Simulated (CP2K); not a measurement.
# CH4AlBO (SMILES [BH2][AlH][CH]=O): AM1

What is the energy difference between two shapes of CH4AlBO at AM1? 

Program for the calculation: CP2K 2026.2.

2 further runs of the same task are left out: 2 that didn't finish.

### Step 1. The structure to begin with

The species is CH4AlBO (8 atoms), meant as a singlet with charge 0. SMILES: `[BH2][AlH][CH]=O`. The shape comes from a force field and isn't a relaxed structure. This is one conformer, not always the lowest.

Bond lengths: B1–Al2 1.997 Å, Al2–C3 1.961 Å, C3–O4 1.309 Å, B1–H5 1.217 Å, B1–H6 1.240 Å, Al2–H7 1.619 Å, C3–H8 1.036 Å. Angles: B1–Al2–C3 118.6°, Al2–C3–O4 117.8°, B1–Al2–H7 121.0°, C3–Al2–H7 120.4°, Al2–B1–H5 122.8°, Al2–B1–H6 122.0°, Al2–C3–H8 122.8°, O4–C3–H8 119.2°, H5–B1–H6 115.1°.

### Step 2. Energy and forces at AM1

molecule.xyz

```xyz
8

B     -1.306000     1.130600    -0.022400
Al     0.382000     0.211300     0.520400
C      0.940900    -1.386100    -0.469500
O      2.075300    -1.947000    -0.133500
H     -1.991500     0.754800    -0.954900
H     -1.710400     2.153700     0.549400
H      1.279600     0.772100     1.745600
H      0.422300    -1.746700    -1.290800
```

job.inp

```
&GLOBAL
  PROJECT job
  RUN_TYPE ENERGY_FORCE
  PRINT_LEVEL MEDIUM
&END GLOBAL

&FORCE_EVAL
  METHOD QUICKSTEP
  &DFT
    &QS
      METHOD AM1
      EPS_DEFAULT 1.0E-10
      &SE
        &COULOMB
          CUTOFF [angstrom] 50
          RC_RANGE [angstrom] 0
        &END COULOMB
        &EXCHANGE
          CUTOFF [angstrom] 50
          RC_RANGE [angstrom] 0
        &END EXCHANGE
      &END SE
    &END QS
    &POISSON
      PERIODIC NONE
      POISSON_SOLVER ANALYTIC
    &END POISSON
    &SCF
      SCF_GUESS ATOMIC
      EPS_SCF 1.0E-07
      MAX_SCF 50
      &OT
        MINIMIZER CG
        PRECONDITIONER FULL_ALL
      &END OT
      &OUTER_SCF
        EPS_SCF 1.0E-07
        MAX_SCF 5
      &END OUTER_SCF
    &END SCF
    &PRINT
      &MOMENTS
        PERIODIC F
        REFERENCE COM
        MAX_MOMENT 1
      &END MOMENTS
      &MO_CUBES
        NLUMO 5
        NHOMO -1
        WRITE_CUBE F
      &END MO_CUBES
      &HIRSHFELD OFF
      &END HIRSHFELD
    &END PRINT
  &END DFT
  &SUBSYS
    &CELL
      ABC 14.1 14.1 13
      PERIODIC NONE
    &END CELL
    &TOPOLOGY
      COORD_FILE_NAME molecule.xyz
      COORD_FILE_FORMAT XYZ
      &CENTER_COORDINATES
      &END CENTER_COORDINATES
    &END TOPOLOGY
  &END SUBSYS
  &PRINT
    &FORCES ON
    &END FORCES
  &END PRINT
&END FORCE_EVAL
```

Run with:

```
$ OMP_NUM_THREADS=1 cp2k.psmp -i job.inp > job.out 2>&1
```

Standard output:

```text
CP2K| version string:                                       CP2K version 2026.2
[...]
 GLOBAL| Method name                                                        CP2K
[...]
 GLOBAL| Run type                                                   ENERGY_FORCE
[...]
                             - Atoms:                                          8
[...]
                             - Spherical basis functions:                     20
[...]
 Number of electrons:                                                         20
[...]
     1 OT CG       0.15E+00    0.0     0.37093784       -18.9280886177 -1.89E+01
[...]
     7 OT CG       0.45E+00    0.0     0.00000005       -22.7573056251 -8.99E-13
  *** SCF run converged in     7 steps ***
  Core-core repulsion energy [eV]:                            872.24754882902891
  Core Hamiltonian energy [eV]:                              -959.70937854460351
  Two-electron integral energy [eV]:                        -1063.59189838221801
  Electronic energy [eV]:                                   -1491.50532773571263
  Total energy [eV]:                                         -619.25777890668360
  Atomic reference energy [eV]:                               621.00126203833406
  Heat of formation [kcal/mol]:                                40.20567933702241
[...]
 SE_DIPOLE| Moment [Debye]          2.07732823      -1.32413802       0.40467576
 SE_DIPOLE| Derivative [a.u.]       0.00000000       0.00000000       0.00000000
 *** WARNING in qs_scf_post_se.F:140 :: Printing of MO cube files not ***
 *** implemented for Semi-Empirical method.                           ***
 ENERGY| Total FORCE_EVAL ( QS ) energy [hartree]            -22.757305625141356
 FORCES| Atomic forces [hartree/bohr]
 FORCES|   Atom     x               y               z               |f|
 FORCES|      1  3.33613539E-03  9.34571944E-03  6.46851117E-03   1.18454172E-02
 FORCES|      2  4.39841932E-03 -3.21907666E-03  3.84947367E-03   6.67285506E-03
 FORCES|      3  1.32386513E-01 -9.54394868E-04  9.40333228E-02   1.62386470E-01
 FORCES|      4 -1.12863744E-01  5.19623464E-02 -3.44048528E-02   1.28926351E-01
 FORCES|      5  1.02410200E-02  3.20029048E-03  1.28163385E-02   1.67146308E-02
 FORCES|      6  1.12249567E-02 -2.57304531E-02 -1.21484861E-02   3.05882589E-02
 FORCES|      7 -2.21282041E-02 -1.66887435E-02 -3.30303921E-02   4.31181908E-02
 FORCES|      8 -2.65950961E-02 -1.79156881E-02 -3.75839151E-02   4.94046728E-02
 FORCES| Sum    -4.02455846E-16  2.70616862E-16  1.11022302E-16
 FORCES| Total atomic force                                       4.97524016E-16
[...]
```

It took 1.6 s on 1 thread of AMD EPYC 7B13 (Zen 3), shared host; peak memory 0.18 GiB.

### Step 3. The distorted shape

molecule.xyz

```xyz
8

B     -1.381368     1.169492    -0.100815
Al     0.422470     0.283408     0.513392
C      0.908899    -1.453507    -0.490635
O      2.070179    -1.975439    -0.158849
H     -2.013108     0.796998    -0.965373
H     -1.784692     2.169589     0.480211
H      1.249922     0.820017     1.631856
H      0.363237    -1.732145    -1.252368
```

gas.inp

```
&FORCE_EVAL
 METHOD Quickstep
 &DFT
  &QS
   METHOD AM1
   EPS_DEFAULT 1.0E-10
   &SE
    &COULOMB
     CUTOFF [angstrom] 50
     RC_RANGE [angstrom] 0
    &END COULOMB
    &EXCHANGE
     CUTOFF [angstrom] 50
     RC_RANGE [angstrom] 0
    &END EXCHANGE
   &END SE
  &END QS
  &POISSON
   PERIODIC NONE
   POISSON_SOLVER ANALYTIC
  &END POISSON
  ! SCF settings
  &SCF
   SCF_GUESS ATOMIC
   EPS_SCF 1.0E-07
   MAX_SCF 50
   &OT
    MINIMIZER CG
    PRECONDITIONER FULL_ALL
   &END OT
   &OUTER_SCF
    EPS_SCF 1.0E-07
    MAX_SCF 5
   &END OUTER_SCF
  &END SCF
  ! extra output
  &PRINT
   &MOMENTS
    PERIODIC F
    REFERENCE COM
    MAX_MOMENT 1
   &END MOMENTS
   &MO_CUBES
    NLUMO 5
    NHOMO -1
    WRITE_CUBE F
   &END MO_CUBES
   &HIRSHFELD OFF
   &END HIRSHFELD
  &END PRINT
 &END DFT
 ! atoms, cell and kinds
 &SUBSYS
  &CELL
   ABC 14.1 14.1 12.9
   PERIODIC NONE
  &END CELL
  &TOPOLOGY
   COORD_FILE_NAME molecule.xyz
   COORD_FILE_FORMAT XYZ
   &CENTER_COORDINATES
   &END CENTER_COORDINATES
  &END TOPOLOGY
 &END SUBSYS
 ! extra output
 &PRINT
  &FORCES ON
  &END FORCES
 &END PRINT
&END FORCE_EVAL
&GLOBAL
 PROJECT_NAME gas
 RUN_TYPE ENERGY_FORCE
 PRINT_LEVEL MEDIUM
&END GLOBAL
```

Run with:

```
$ OMP_NUM_THREADS=1 cp2k.psmp gas.inp > gas.out
```

Standard output:

```text
CP2K| version string:                                       CP2K version 2026.2
[...]
 GLOBAL| Method name                                                        CP2K
[...]
 GLOBAL| Run type                                                   ENERGY_FORCE
[...]
                             - Atoms:                                          8
[...]
                             - Spherical basis functions:                     20
[...]
 Number of electrons:                                                         20
[...]
     1 OT CG       0.15E+00    0.0     0.37633532       -18.8658873702 -1.89E+01
[...]
     7 OT CG       0.42E+00    0.0     0.00000007       -22.7386931560 -2.07E-12
  *** SCF run converged in     7 steps ***
  Core-core repulsion energy [eV]:                            866.80429196975581
  Core Hamiltonian energy [eV]:                              -960.13712691562023
  Two-electron integral energy [eV]:                        -1050.83694583943156
  Electronic energy [eV]:                                   -1485.55559983533590
  Total energy [eV]:                                         -618.75130786558020
  Atomic reference energy [eV]:                               621.00126203833406
  Heat of formation [kcal/mol]:                                51.88517993122215
[...]
 SE_DIPOLE| Moment [Debye]          2.26995342      -1.44513126       0.60675721
 SE_DIPOLE| Derivative [a.u.]       0.00000000       0.00000000       0.00000000
 *** WARNING in qs_scf_post_se.F:140 :: Printing of MO cube files not ***
 *** implemented for Semi-Empirical method.                           ***
 ENERGY| Total FORCE_EVAL ( QS ) energy [hartree]            -22.738693156044825
 FORCES| Atomic forces [hartree/bohr]
 FORCES|   Atom     x               y               z               |f|
 FORCES|      1  3.87472717E-02  2.43388814E-02  4.84346443E-02   6.66306760E-02
 FORCES|      2 -1.82761065E-02 -9.87207088E-03 -1.24408057E-02   2.42125484E-02
 FORCES|      3  1.82749951E-01  1.58886823E-02  1.34340855E-01   2.27370754E-01
 FORCES|      4 -1.29306763E-01  4.84148091E-02 -4.07671224E-02   1.43965937E-01
 FORCES|      5 -2.09646038E-02 -1.72997277E-02 -3.22480799E-02   4.21750383E-02
 FORCES|      6  8.43570731E-03 -1.77647262E-02 -7.51556967E-03   2.10530388E-02
 FORCES|      7 -6.61564564E-03 -7.38731203E-03 -1.30637816E-02   1.64012663E-02
 FORCES|      8 -5.47698110E-02 -3.63185360E-02 -7.67401399E-02   1.01033743E-01
 FORCES| Sum     1.11022302E-16  9.02056208E-17  2.22044605E-16
 FORCES| Total atomic force                                       2.64134080E-16
[...]
```

Run time: 1.6 s. Hardware: 1 thread of AMD EPYC 7B13 (Zen 3), shared host; peak memory 0.19 GiB.

### Step 4. Results

At AM1:

| quantity | value |
| --- | --- |
| first shape: total energy | -22.75731 Eh |
| first shape: dipole moment | 2.50 D |
| first shape: heat of formation at this unrelaxed shape | 40.2 kcal/mol |
| first shape: largest force on an atom | 8.350 eV/Å |
| distorted shape: total energy | -22.73869 Eh |
| distorted shape: dipole moment | 2.76 D |
| distorted shape: heat of formation at this unrelaxed shape | 51.9 kcal/mol |
| distorted shape: largest force on an atom | 11.692 eV/Å |
| energy change with the atoms displaced | 0.506 eV |

With the atoms displaced the energy rises by 0.51 eV (48.9 kJ/mol). The first shape isn't relaxed at this level, so the change isn't measured from a minimum. 
